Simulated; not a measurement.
# H₆SiSn with the probe F-: a probe moved round a molecule

Computed with an electronic-structure code. Level: RKS BHLYP-D4/def2-SVPD.

## Step 1: The system as given

SMILES `[SiH3][SnH3]`, 8 atoms, charge 0, spin multiplicity 1.

Atoms are counted from 1 here; the program's logs count them from 0.

Bond lengths: Si1–Sn2 2.586 Å, Si1–H3 1.504 Å, Si1–H4 1.504 Å, Si1–H5 1.504 Å, Sn2–H6 1.728 Å, Sn2–H7 1.728 Å, Sn2–H8 1.728 Å. Angles: Sn2–Si1–H3 110.2°, Sn2–Si1–H4 110.4°, Sn2–Si1–H5 110.3°, H3–Si1–H4 108.6°, H3–Si1–H5 108.6°, H4–Si1–H5 108.6°, Si1–Sn2–H6 110.5°, Si1–Sn2–H7 110.7°, Si1–Sn2–H8 110.8°, H6–Sn2–H7 108.3°, H6–Sn2–H8 108.3°, H7–Sn2–H8 108.3°.

Geometry (Å):

```
Si   -0.62690    0.12235   -1.16171
Sn    0.61903   -0.13215    1.09025
H    -2.09257    0.35890   -0.92168
H    -0.47063   -1.12285   -1.99045
H    -0.07328    1.28692   -1.93570
H     0.45276    1.30325    2.03824
H     2.30341   -0.41601    0.82802
H    -0.01972   -1.45741    1.99722
```

This geometry comes from a loose relaxation at PBE in a small basis, which is not shown.

## Step 4: The grid

The probe is moved over the molecule's main plane (x and y are the axes of that plane, centred on the molecule).

First coordinate, x of the probe's F atom: 13 values from −4.56 Å. Second coordinate, y of the probe's F atom: 13 values from −4.56 Å.

Nothing else is relaxed (molecule and probe rigid). Energies count from molecule and probe far apart, each relaxed in its own basis (no counterpoise correction). Points are written as (first, second).

The probe F- moves over a plane: the molecule's main plane. The molecule is turned into the frame of its main axes, as the inputs below show.

(The set-up runs are not shown.)

## Step 5: The run at (3.04 Å, −1.52 Å)

input.yaml

```yaml
crystal:
  periodic: [false, false, false]
  atoms:
    - { symbol: Si, position_ang: [1.32253, -0.00033, -4.1e-05] }
    - { symbol: Sn, position_ang: [-1.251685, -0.000304, -4.1e-05] }
    - { symbol: H, position_ang: [1.831272, 0.504877, -1.29622] }
    - { symbol: H, position_ang: [1.832512, -1.374922, 0.210929] }
    - { symbol: H, position_ang: [1.830885, 0.870219, 1.085254] }
    - { symbol: H, position_ang: [-1.854111, 1.580219, -0.229984] }
    - { symbol: H, position_ang: [-1.855404, -0.590662, 1.483431] }
    - { symbol: H, position_ang: [-1.855998, -0.989098, -1.253329] }
    - { symbol: F, position_ang: [3.04, -1.52, 0.0] }
total_charge: -1
basis:
  gaussian: { orbitals: def2-SVPD }
hamiltonian:
  xc: { name: BHLYP }
  dispersion: d4
output:
  forces: true
```

Command:

```sh
> dft run input.yaml --threads 1 --pin off --max-ram 2560MiB --backend cpu --events-out ev --progress --plain --runs-dir out
```

Q: Estimate wall time and peak memory on 1 thread of AMD EPYC 9R45 (Zen 5), shared host.

About 3.6 s, with a peak of 0.3 GiB.
